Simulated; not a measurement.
# YP: the cost of one run

Computed with an electronic-structure code (DFT PBEsol, scalar-relativistic, plane waves, PAW, unless a step's input says otherwise).

### Step 1. The system as given

The structure is cubic, space group Fm-3m (No. 225). The conventional cell has a = 5.604 Å, b = 5.604 Å, c = 5.604 Å, α = 90.00°, β = 90.00°, γ = 90.00°. Around Y (site symmetry m-3m) lie 6 P at 2.80 Å. Around P (site symmetry m-3m) lie 6 Y at 2.80 Å.

Coordinates:

```cif
data_structure
_symmetry_space_group_name_H-M 'P 1'
_symmetry_Int_Tables_number 1
_cell_length_a 3.9626
_cell_length_b 3.9626
_cell_length_c 3.9626
_cell_angle_alpha 60.000
_cell_angle_beta 60.000
_cell_angle_gamma 60.000
_cell_volume 44.00
loop_
_atom_site_label
_atom_site_type_symbol
_atom_site_fract_x
_atom_site_fract_y
_atom_site_fract_z
_atom_site_occupancy
Y1 Y 0.50000 0.50000 0.50000 1
P1 P 0.00000 0.00000 0.00000 1
```

An earlier run at PBEsol left this cell at 21.999 Å³/atom and -0.03 GPa (10×10×10 mesh).

The changes: atom 1 (Y) moved 0.12 Å along x; strain e2 = +0.03, atoms carried along.

### Step 2. Atom 1 (Y) moved 0.12 Å along x

Input file input.yaml:

```yaml
crystal:
  lattice:
    - [0.0, 2.8019927539, 2.8019927539]
    - [2.8019927539, 0.0, 2.8019927539]
    - [2.8019927539, 2.8019927539, 0.0]
  atoms:
    - { symbol: "Y", position: [0.4785866684, 0.5214133316, 0.5214133316] }
    - { symbol: P, position: [0.0, 0.0, 0.0] }
basis:
  ecutwfc: 420
  ecutrho_ratio: 4
kpoints:
  mp_grid: { grid: [10, 10, 10] }
hamiltonian:
  xc: pbesol
scf:
  occupations: { method: gaussian, width: 0.05 }
output:
  forces: true
  stress: true
  eigenvalues: true
```

The run is started by

```bash
$ dft run input.yaml --threads 4 --pin off --max-ram 4096MiB --backend cpu --events-out ev --progress --plain --runs-dir out
```

**Question.** How long does this run take on 4 threads of an Arm CPU, shared host, and how much memory does it need?

About 2.5 s, with a peak of 0.41 GiB.
